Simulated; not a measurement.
The system is PtSe.

```
CELL_PARAMETERS angstrom
0.00000 3.03745 3.03745
3.03745 0.00000 3.03745
3.03745 3.03745 0.00000
ATOMIC_POSITIONS crystal
Pt 0.00000 0.00000 0.00000
Se 0.25000 0.25000 0.25000
```

The cell comes from a database or a generator and needn't be the stable form of this composition.

| Item | Value |
| --- | --- |
| Program | unnamed code |
| Task | relaxation of cell and atoms |
| Functional | HSE06 |
| Potentials or basis | built-in PAW |
| Cutoff | 420 eV (not typed: the program's choice for these potentials) |
| k mesh | 4 × 4 × 4 |
| Occupations | fermi-dirac, width 0.05 eV |
| Spin | no spin polarisation |

At the start: volume 28.02 Å³/atom.

Problem. How do energy, volume and symmetry change on relaxing?

Solution. It ends after 6 steps and the volume is 22.25 Å³/atom (-20.6 %); space group F-43m (No. 216, to 0.05 Å).

Step by step:
```tsv
step	energy change (eV)	largest force (eV/Å)	volume (Å³)
1	0.0000	0.0000	56.05
2	-0.5427	0.0000	48.24
3	-0.5514	0.0000	41.41
4	-0.6375	0.0000	44.66
5	-0.6378	0.0000	44.49
6	-0.6355	0.0000	44.49
```

Final structure:
```cif
data_structure
_symmetry_space_group_name_H-M 'P 1'
_symmetry_Int_Tables_number 1
_cell_length_a 3.9775
_cell_length_b 3.9775
_cell_length_c 3.9775
_cell_angle_alpha 60.000
_cell_angle_beta 60.000
_cell_angle_gamma 60.000
_cell_volume 44.49
loop_
_atom_site_label
_atom_site_type_symbol
_atom_site_fract_x
_atom_site_fract_y
_atom_site_fract_z
_atom_site_occupancy
Pt1 Pt 0.00000 0.00000 0.00000 1
Se1 Se 0.25000 0.25000 0.25000 1
```

Caveat: the k mesh is coarse (spacing up to 0.45 Å⁻¹), so the values aren't converged, least of all with exact exchange; the volume moved by over 15 %; the plane-wave basis is chosen anew once the cell has moved, so the energies of steps on either side of that aren't comparable; the PAW data sets come from PBE, with cores solved anew for the run's functional, which leaves a small shift of forces and pressure.

The HSE06 cell relaxation behind this (2 atoms in its input) took 42 s of wall time on one NVIDIA H100 GPU, with 2 threads of AMD EPYC 7R13 (Zen 3). The host was shared, and the program was a development build.
